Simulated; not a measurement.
# CsBiSb: one candidate structure, part 4 of 4

Where does CsBiSb go from the start given, MnVAs type (P4/nmm, No. 129)?

DFT PBE, scalar-relativistic, plane waves, PAW.

## (6) Second relaxation, mesh chosen anew

input.yaml reads:

```yaml
crystal:
  lattice:
    - [5.1244254454, 0.0, 0.0]
    - [0.0, 5.1244254454, 0.0]
    - [0.0, 0.0, 8.6933048035]
  atoms:
    - { symbol: Cs, position: [0.0, 0.0, 0.0] }
    - { symbol: Cs, position: [0.5, 0.5, 0.0] }
    - { symbol: Sb, position: [0.0, 0.5, 0.6727660285] }
    - { symbol: Sb, position: [0.5, 0.0, 0.3272339715] }
    - { symbol: Bi, position: [0.0, 0.5, 0.340907035] }
    - { symbol: Bi, position: [0.5, 0.0, 0.659092965] }
basis:
  ecutwfc: 420
kpoints:
  mp_grid: { grid: [8, 8, 6] }
hamiltonian:
  xc: pbe
scf:
  occupations: { method: gaussian, width: 0.1 }
output:
  forces: true
  stress: true
  eigenvalues: true
relax:
  adjacent_minimum: "off"
  f_tol: 0.01
  max_steps: 80
  cell: { stress_tol: 0.05 }
```

Run with:

```
dft run input.yaml --threads 1 --pin off --max-ram 2560MiB --backend cpu --events-out ev --progress --plain --runs-dir out
```

The log of the run:

```text
Warning: RAYON_NUM_THREADS=1 ignored (pool sized by the plan → 1); use --threads N
Engine: dft, aarch64-unknown-linux-gnu
Pseudopotentials: kind: paw
Pseudopotential: Cs, paw, valence charge 9, recommended cutoff 420 eV (normal), Cs.paw
Pseudopotential: Sb, paw, valence charge 15, recommended cutoff 420 eV (normal), Sb.paw
Pseudopotential: Bi, paw, valence charge 15, recommended cutoff 420 eV (normal), Bi.paw
Functional definition: PBE
  parameter kappa = 0.804
  parameter beta = 0.06672455060314922
  exchange = pbe_x(kappa = kappa, mu = beta*pi^2/3)
  correlation = pbe_c(beta = beta)
Crystal: 6 atoms, lattice volume = 228.284 Å³
Basis set: ecut = 420 eV, 4429 PW (Γ), exchange–correlation on 72×72×120 points (8 copies of the dense FFT grid, shifted against one another)
Bands: 47, of which v1, the nominal top of the filled ones, is band 39 counted from 1 (38 counted from 0)
Symmetry: 16 space group operations
Space group: P4/nmm (ITA 129), of the structure as read, at distance tolerance 6.1e-5 Å
k-points: 60 of 384
Non-local potential: Cs, projectors of the file, l = 0: 3, l = 1: 2, l = 2: 2, l = 3: 2
Non-local potential: Sb, projectors of the file, l = 0: 2, l = 1: 2, l = 2: 2, l = 3: 2
Non-local potential: Bi, projectors of the file, l = 0: 2, l = 1: 2, l = 2: 2, l = 3: 2
PAW form: soft (Blöchl's): semilocal exchange-correlation on the pseudo side does not see the compensation charge
PAW one-centre angular grid: Cs, 194 points (default); XC on 64 Gauss nodes
PAW one-centre angular grid: Sb, 590 points (default); XC on 64 Gauss nodes
PAW one-centre angular grid: Bi, 590 points (default); XC on 64 Gauss nodes
Initial density: superposition of atomic densities (neutral atoms: chi_scale 0, normalization atom), corrected by the library's trained network
Initial wavefunctions: pseudopotential atomic-orbital guess
Functional: x = pbe(κ = 0.804, μ = 0.2195149727645171), c = pbe(β = 0.06672455060314922)
SCF iter   1: F=—  HF=-49103.589396 eV  |F-HF|=—  |Δ(HF+E_count)|=         —  Δρ=2.09e-3  dr2=6.82e-2  ethr=1.77e-3  ⟨swp⟩=10.4  Hψ=13469  notcnv=0  defer=1
preconditioner: auto → Kerker (q_TF=auto, 2.281 Å⁻¹)  [metal: Δε(μ)=0.027 eV  Ē_g=8.540 eV  σ=0.100 eV  W_gap=0.15  n_scr=46 (ndim 8)  ℏωp=14.3 eV  f_vac=0.002  D(μ)=3.62/eV (n_scr^D=16)]
SCF iter   2: F=—  HF=-49103.585023 eV  |F-HF|=—  |Δ(HF+E_count)|=   4.37e-3  Δρ=1.12e-3  dr2=1.91e-2  ethr=8.75e-5  ⟨swp⟩=1.7  Hψ=3614  notcnv=0
SCF iter   3: F=—  HF=-49103.583117 eV  |F-HF|=—  |Δ(HF+E_count)|=   1.91e-3  Δρ=4.29e-4  dr2=3.39e-3  ethr=2.45e-5  ⟨swp⟩=2.0  Hψ=3576  notcnv=0
SCF iter   4: F=—  HF=-49103.582800 eV  |F-HF|=—  |Δ(HF+E_count)|=   3.17e-4  Δρ=2.56e-4  dr2=1.25e-3  ethr=4.35e-6  ⟨swp⟩=1.5  Hψ=2898  notcnv=0
SCF iter   5: F=—  HF=-49103.582630 eV  |F-HF|=—  |Δ(HF+E_count)|=   1.70e-4  Δρ=8.64e-5  dr2=2.90e-5  ethr=1.60e-6  ⟨swp⟩=2.0  Hψ=3207  notcnv=0
SCF iter   6: F=—  HF=-49103.582643 eV  |F-HF|=—  |Δ(HF+E_count)|=   1.24e-5  Δρ=3.34e-5  dr2=6.37e-6  ethr=3.72e-8  ⟨swp⟩=2.1  Hψ=4019  notcnv=0
SCF iter   7: F=—  HF=-49103.582646 eV  |F-HF|=—  |Δ(HF+E_count)|=   2.91e-6  Δρ=1.08e-5  dr2=8.49e-7  ethr=8.17e-9  ⟨swp⟩=2.0  Hψ=3721  notcnv=0
SCF iter   8: F=—  HF=-49103.582646 eV  |F-HF|=—  |Δ(HF+E_count)|=   1.88e-7  Δρ=4.90e-6  dr2=2.53e-7  ethr=1.09e-9  ⟨swp⟩=2.4  Hψ=4692  notcnv=0
SCF iter   9: F=-49103.582646 eV  HF=-49103.582646 eV  |F-HF|=1.19e-8  |Δ(HF+E_count)|=   2.50e-8  Δρ=1.72e-6  dr2=2.02e-8  ethr=1.28e-10  ⟨swp⟩=11.3  Hψ=12674  notcnv=0
SCF 1 converged in 9 iterations: F = -49103.582646 eV  dr2 = 2.02e-8
relax step   1: F+E_penalty+E_count = -49103.58264581 eV  Δ(F+E_penalty+E_count) = +0.000e0 eV  max|allowed force component| = 1.717e-2 eV/Å  Δτ_max = 0.0000 Å  P = -0.036 GPa  Ω = 228.284 Å³  (9 SCF iters, dr2 threshold 1.00e-7 eV, accepted)
Crystal: 6 atoms, lattice volume = 227.982 Å³
Initial density: handed on by an earlier stage of this run
Initial wavefunctions: those handed on with the density
iter 1 solved again at ethr=5.32e-7 eV; its pass at ethr=3.10e-3 eV (dr2=4.15e-4 eV) is discarded
SCF iter   1: F=—  HF=-49103.582985 eV  |F-HF|=—  |Δ(HF+E_count)|=         —  Δρ=1.56e-4  dr2=4.47e-4  ethr=5.32e-7  ⟨swp⟩=3.0  Hψ=13364  notcnv=0
preconditioner: auto → Kerker (q_TF=auto, 2.282 Å⁻¹)  [metal: Δε(μ)=0.032 eV  Ē_g=8.544 eV  σ=0.100 eV  W_gap=0.18  n_scr=46 (ndim 8)  ℏωp=14.3 eV  f_vac=0.002  D(μ)=3.79/eV (n_scr^D=16)]
SCF iter   2: F=—  HF=-49103.582947 eV  |F-HF|=—  |Δ(HF+E_count)|=   3.79e-5  Δρ=9.87e-5  dr2=2.16e-4  ethr=5.32e-7  ⟨swp⟩=1.0  Hψ=2820  notcnv=0
SCF iter   3: F=—  HF=-49103.582912 eV  |F-HF|=—  |Δ(HF+E_count)|=   3.53e-5  Δρ=2.85e-5  dr2=1.33e-5  ethr=2.76e-7  ⟨swp⟩=2.0  Hψ=3517  notcnv=0
SCF iter   4: F=—  HF=-49103.582909 eV  |F-HF|=—  |Δ(HF+E_count)|=   2.76e-6  Δρ=1.39e-5  dr2=1.11e-6  ethr=1.70e-8  ⟨swp⟩=2.0  Hψ=4226  notcnv=0
SCF iter   5: F=—  HF=-49103.582909 eV  |F-HF|=—  |Δ(HF+E_count)|=   2.46e-8  Δρ=4.48e-6  dr2=8.95e-8  ethr=1.42e-9  ⟨swp⟩=2.1  Hψ=3992  notcnv=0
SCF iter   6: F=-49103.582909 eV  HF=-49103.582909 eV  |F-HF|=9.52e-9  |Δ(HF+E_count)|=   4.73e-8  Δρ=1.81e-6  dr2=1.53e-8  ethr=2.36e-11  ⟨swp⟩=6.9  Hψ=13184  notcnv=0
SCF 2 converged in 6 iterations: F = -49103.582909 eV  dr2 = 1.53e-8
relax step   2: F+E_penalty+E_count = -49103.58290885 eV  Δ(F+E_penalty+E_count) = -2.630e-4 eV  max|allowed force component| = 8.571e-3 eV/Å  Δτ_max = 0.0039 Å  P = -0.002 GPa  Ω = 227.982 Å³  energy of the carried Pulay correction = +3.268e-5 eV  (6 SCF iters, dr2 threshold 1.84e-8 eV, accepted)
Initial wavefunctions: pseudopotential atomic-orbital guess (no wavefunctions were taken with the density)
iter 1 solved again at ethr=3.48e-6 eV; its pass at ethr=3.10e-3 eV (dr2=2.71e-3 eV) is discarded
SCF iter   1: F=—  HF=-49103.582864 eV  |F-HF|=—  |Δ(HF+E_count)|=         —  Δρ=7.85e-6  dr2=8.13e-8  ethr=3.48e-6  ⟨swp⟩=3.0  Hψ=19675  notcnv=0
eigensolver tolerance schedule: the retry pair's looser diagonalisation over-reported the residual by 33397.92 of it (diagonalisation noise at an unbounded share of the residual, at the tolerance the schedule requests for it); recorded, not acted on — ethr = c·dr2/N_el stays at c = 1.0e-1
preconditioner: auto → Kerker (q_TF=auto, 2.282 Å⁻¹)  [metal: Δε(μ)=0.038 eV  Ē_g=8.544 eV  σ=0.100 eV  W_gap=0.21  n_scr=46 (ndim 8)  ℏωp=14.3 eV  f_vac=0.002  D(μ)=3.78/eV (n_scr^D=16)]
SCF iter   2: F=—  HF=-49103.582876 eV  |F-HF|=—  |Δ(HF+E_count)|=   1.21e-5  Δρ=4.94e-6  dr2=3.37e-8  ethr=1.04e-10  ⟨swp⟩=4.1  Hψ=9086  notcnv=0
SCF iter   3: F=—  HF=-49103.582876 eV  |F-HF|=—  |Δ(HF+E_count)|=   1.63e-8  Δρ=3.31e-6  dr2=1.64e-8  ethr=4.32e-11  ⟨swp⟩=1.7  Hψ=3540  notcnv=0
SCF iter   4: F=—  HF=-49103.582876 eV  |F-HF|=—  |Δ(HF+E_count)|=   4.16e-8  Δρ=1.88e-6  dr2=5.26e-9  ethr=2.11e-11  ⟨swp⟩=2.0  Hψ=4495  notcnv=0
SCF iter   5: F=—  HF=-49103.582876 eV  |F-HF|=—  |Δ(HF+E_count)|=  4.00e-10  Δρ=1.61e-6  dr2=3.20e-9  ethr=6.74e-12  ⟨swp⟩=1.9  Hψ=2997  notcnv=0
SCF iter   6: F=—  HF=-49103.582876 eV  |F-HF|=—  |Δ(HF+E_count)|=   1.01e-9  Δρ=9.16e-7  dr2=9.75e-10  ethr=4.10e-12  ⟨swp⟩=2.1  Hψ=3822  notcnv=0
SCF iter   7: F=—  HF=-49103.582876 eV  |F-HF|=—  |Δ(HF+E_count)|=  3.93e-10  Δρ=4.08e-7  dr2=1.92e-10  ethr=1.25e-12  ⟨swp⟩=2.0  Hψ=3549  notcnv=0
SCF iter   8: F=-49103.582876 eV  HF=-49103.582876 eV  |F-HF|=7.28e-12  |Δ(HF+E_count)|=  9.46e-11  Δρ=1.44e-7  dr2=2.48e-11  ethr=1.00e-12  ⟨swp⟩=5.0  Hψ=11576  notcnv=0
SCF 3 converged in 8 iterations: F = -49103.582876 eV  dr2 = 2.48e-11
relax step   3: F+E_penalty+E_count = -49103.58287600 eV  Δ(F+E_penalty+E_count) = +3.284e-5 eV  max|allowed force component| = 8.584e-3 eV/Å  Δτ_max = 0.0000 Å  P = -0.002 GPa  Ω = 227.982 Å³  stress off target by 4.81e-2 GPa  SCF on the basis re-selected at this cell (its energy is not comparable with the rows above)  (8 SCF iters)
basis re-selected at this cell: Δ(F+E_penalty+E_count) = +3.284e-5 eV, ΔP = +0.000 GPa vs the last step (what re-selecting the basis moved, of the pressure what is left beyond the Pulay correction that the steps carried, after the strain that the cell walked since its last selection, with what the two solves' SCF thresholds leave and, on support functions, any second-order correction that the steps lacked; it is no measure of the basis error at this ecutwfc). This SCF's stress stands 4.81e-2 GPa from its target on what of the cell is left free (relax.cell.stress_tol is 5.00e-2 GPa) and its largest allowed force component is 8.58e-3 eV/Å (relax.f_tol is 1.00e-2 eV/Å): within both
SCF converged after 8 iterations
Free energy (F): -49103.582876 eV
Harris-Foulkes:  -49103.582876 eV  (|F-HF|=7.28e-12)
Internal energy: -49103.563990 eV  (E = F + TS)
E sigma→0 (E₀):  -49103.573433 eV
Entropy (-TS):   -0.018886 eV (-3.148 meV/atom)
Fermi energy:    8.671679 eV
--- Per-component energies (eV) ---
  E_band       = -684.546117
  E_kinetic    = 1302.971344
  E_local      = -7555.291005  (includes V_loc(G=0)·N_el)
  E_nonlocal   = 1903.427964
  E_hartree    = 3000.313639
  E_xc         = -926.916665
  E_vxc        = -732.684762  (∫ρ·V_xc dr)
  E_paw        = -40611.213901  (= ΣΔE_a)
  E_vpaw       = -1603.596195  (= ΣTr[D̂ρ^β])
  E_aug_tail   = -0.000877  (compensation charges beyond the density's cutoff)
  E_ewald      = -6216.854487
  E_smearing   = -0.018886  (= −TS)
  E_closure    = 0.000000  (closes the sum)
  Σ components = -49103.582876   (vs F -49103.582876, Δ=0.00e0)
--- Forces (eV/Å), atoms counted from 1 ---
  atom   1  Cs    -0.00000000     0.00000000     0.00000000
  atom   2  Cs     0.00000000    -0.00000000    -0.00000000
  atom   3  Sb     0.00000000     0.00000000     0.00666668
  atom   4  Sb    -0.00000000    -0.00000000    -0.00666668
  atom   5  Bi    -0.00000000    -0.00000000    -0.00858389
  atom   6  Bi     0.00000000     0.00000000     0.00858389
  max |Σ_I F_I| component: 0.00e0 eV/Å
--- Stress (GPa, compression-positive) ---
       -0.026886      -0.000000      -0.000000
       -0.000000      -0.026886      -0.000000
       -0.000000      -0.000000       0.048117
  P = ⅓ Tr σ = -0.0019 GPa (-0.019 kbar)
--- Band table (eV; the first three rows and the last of 60) ---
  k-point 0: bands = ["-20.3435", "-20.3433", "-20.3219", "-20.3219", "-20.3209", "-20.3209", "-20.2879", "-20.2875", "-20.2836", "-20.2830", "-14.8999", "-14.3757", "-14.2781", "-14.2688", "-14.2404", "-14.2404", "-14.2356", "-14.2356", "-14.1908", "-14.1893", "-14.1859", "-14.1818", "-3.1196", "-2.5681", "-2.4436", "-2.4436", "-1.3060", "-1.0411", "-0.7302", "-0.7302", "0.1956", "1.0566", "4.7978", "5.9215", "5.9215", "6.1722", "6.8395", "6.8395", "9.5011", "9.9419", "10.0341", "10.0341", "10.1023", "10.2894", "10.9276", "11.0575", "11.0575"]
  k-point 1: bands = ["-20.3435", "-20.3433", "-20.3219", "-20.3219", "-20.3209", "-20.3209", "-20.2879", "-20.2875", "-20.2837", "-20.2830", "-14.8998", "-14.3757", "-14.2779", "-14.2691", "-14.2404", "-14.2404", "-14.2356", "-14.2356", "-14.1917", "-14.1885", "-14.1859", "-14.1818", "-3.2072", "-2.4434", "-2.4434", "-2.4105", "-1.3239", "-1.0412", "-0.7301", "-0.7301", "0.0815", "1.0522", "4.9824", "5.8497", "5.8497", "6.3083", "6.9641", "6.9641", "8.9247", "9.4920", "9.9882", "9.9882", "10.1030", "10.4033", "11.0107", "11.1345", "11.1345"]
  k-point 2: bands = ["-20.3435", "-20.3433", "-20.3219", "-20.3219", "-20.3209", "-20.3209", "-20.2879", "-20.2876", "-20.2837", "-20.2830", "-14.8998", "-14.3757", "-14.2773", "-14.2697", "-14.2404", "-14.2404", "-14.2356", "-14.2356", "-14.1926", "-14.1875", "-14.1859", "-14.1818", "-3.3230", "-2.4431", "-2.4431", "-2.1158", "-1.3892", "-1.0412", "-0.7300", "-0.7300", "-0.1436", "1.0391", "5.4097", "5.7382", "5.7382", "6.6724", "7.1910", "7.1910", "8.1904", "8.5589", "9.9118", "9.9118", "10.1045", "10.7493", "11.1654", "11.1654", "11.2584"]
  k-point 59: bands = ["-20.3432", "-20.3432", "-20.3221", "-20.3221", "-20.3210", "-20.3210", "-20.2871", "-20.2871", "-20.2835", "-20.2835", "-14.6328", "-14.6328", "-14.2731", "-14.2731", "-14.2415", "-14.2415", "-14.2305", "-14.2305", "-14.1892", "-14.1892", "-14.1857", "-14.1857", "-2.9699", "-2.9699", "-2.2337", "-2.2337", "-1.4049", "-1.4049", "-0.4886", "-0.4886", "0.3515", "0.3515", "4.9267", "4.9267", "5.6722", "5.6722", "5.8981", "5.8981", "10.4031", "10.4031", "10.7749", "10.7749", "10.9539", "10.9539", "11.8355", "11.8355", "12.5591"]
--- Relaxed structure (2 steps of the walk, 2 accepted, 1 SCFs on fresh bases) ---
  F+E_penalty+E_count = -49103.58287600 eV   max|allowed force component| = 8.584e-3 eV/Å   (the final SCF, on the basis selected at the relaxed cell)
  cell:  # Å, volume = 227.9818 Å³
    - [5.11858212767353, 4.844494840081981e-34, 4.0370790334016514e-34]
    - [4.844494840081981e-34, 5.11858212767353, 8.074158066803301e-35]
    - [5.478945326006628e-34, 1.369736331501657e-34, 8.70163274611663]
  atoms:
    - { symbol: Cs, position: [-1.7617187937467357e-36, 1.5659722611082098e-36, -8.314461124527272e-21] }
    - { symbol: Cs, position: [0.5, 0.5, -8.314461124527281e-21] }
    - { symbol: Sb, position: [2.037721404767058e-34, 0.5, 0.6726424960353377] }
    - { symbol: Sb, position: [0.5, -7.829861305541025e-37, 0.3273575039646626] }
    - { symbol: Bi, position: [-1.3917578470599214e-34, 0.5, 0.3413529738373766] }
    - { symbol: Bi, position: [0.5, -7.829861305541092e-37, 0.6586470261626237] }
```

Run time: 2.6 min. Hardware: 1 thread of Arm Neoverse V1, shared host; peak memory 0.76 GiB.

Step by step:

```
step  E - E(step 1) (eV/cell)  largest force component (eV/Å)  pressure (GPa)  volume (Å³)
   1                   0.0000                          0.0172           -0.04       228.28
   2                  -0.0003                          0.0086            0.00       227.98
   3                  -0.0002                          0.0086            0.00       227.98
```

Step 1 is the start. Step 3 repeats the geometry before it on a plane-wave basis chosen anew for that cell, so its energy need not be comparable with the rows above.

|  | before | after | change |
| --- | --- | --- | --- |
| a (Å) | 5.124 | 5.119 | -0.1 % |
| b (Å) | 5.124 | 5.119 | -0.1 % |
| c (Å) | 8.693 | 8.702 | +0.1 % |
| volume (Å³/atom) | 38.05 | 38.00 | -0.1 % |
| shortest distance (Å) | 2.885 | 2.883 | -0.1 % |
| space group (0.01 Å) | P4/nmm | P4/nmm | same |

The run keeps the 16 symmetry operations of the start, so it could not have lowered the symmetry.

## (7) Results

The summary covers parts 1 to 4. Changes of volume or cell count from the first structure of part 1.

Formation energies count from the elements, computed with the same settings in runs not shown here.

| quantity | value |
| --- | --- |
| cell | a = 5.119 Å, b = 5.119 Å, c = 8.702 Å, α = 90.00°, β = 90.00°, γ = 90.00° |
| space group | P4/nmm (No. 129) |
| volume | 38.00 Å³/atom |
| gap on the mesh | none (metal) |
| formation energy from the elements | +0.005 eV/atom |

In words: The space group stayed P4/nmm, and from the first guess the volume went from 34.99 to 38.00 Å³/atom. Its formation energy is near zero. Spin-orbit coupling is left out for Bi, Sb.
